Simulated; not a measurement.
Runs of the program on MoI. The structure is tetragonal, space group P4/mmm (No. 123). Conventional cell: a = 3.623 Å, b = 3.623 Å, c = 5.042 Å, α = 90.00°, β = 90.00°, γ = 90.00°. Around Mo (site symmetry 4/mmm) lie 4 I at 2.56 Å. I (site symmetry 4/mmm) has 4 Mo at 2.56 Å as nearest neighbours. The cell was built by a generator and needn't be a form met in nature.

```tsv
task	level	cell	gap on the mesh (eV)	pressure (GPa)	relaxed volume (Å³/atom)
relaxation of cell and atoms	revPBE	relaxed	none	0.0	24.39
relaxation of cell and atoms	PBE+D4	relaxed	none	0.0	22.97
relaxation of cell and atoms	PBE	relaxed	none	0.0	23.94
relaxation of the atoms	PBE	atoms relaxed	none	11.0	-
relaxation of cell and atoms	PBEsol	relaxed	none	0.0	(b)
relaxation of cell and atoms	LDA	relaxed	none	0.0	(a)
relaxation of cell and atoms	RPBE	relaxed	none	0.0	24.58
relaxation of cell and atoms	PBE+D3(BJ)	relaxed	none	0.0	22.78
```

Alike in all rows: potentials or basis built-in PAW; no spin polarisation; k mesh 7 × 7 × 5; cutoff (eV) 420; smearing fermi-dirac 0.05 eV.

Problem. Fill in the values left out.

Solution. (a) 22.24; (b) 22.72.

Caveats: an odd number of electrons without spin polarisation forces a metal; a magnetic or distorted state may lie lower; the volume moved by over 15 % (some runs); the plane-wave basis is chosen anew once the cell has moved, so the energies of steps on either side of that aren't comparable (some runs); this functional lacks dispersion, which binds the layers, so the pressure and a relaxed spacing across them are unreliable (some runs); the PAW data sets come from PBE, with cores solved anew for the run's functional, which leaves a small shift of forces and pressure (some runs); the relaxation stopped at its first step, so nothing moved (some runs).

A k mesh can miss the band edges, and the runs leave out spin-orbit coupling on I, Mo.

A gap of «none» marks a metal or a gap under the smearing width.

Run times: 8 timed runs behind this (inputs of 2 atoms) needed 1.7 to 22 s of wall time each (median 17 s), on 2 threads of Arm Neoverse V2. Among them: PBE relaxation, 1.7 s; RPBE cell relaxation, 16 s; PBE cell relaxation, 17 s; LDA cell relaxation, 17 s; revPBE cell relaxation, 18 s; PBE+D3(BJ) cell relaxation, 22 s. Launch command: `dft run input.yaml --threads 2 --pin off --max-ram 5632MiB --backend cpu --events-out ev --progress --plain --runs-dir out`. The times give a sense of scale, and aren't a controlled comparison. The hosts were shared, and the program was a development build.
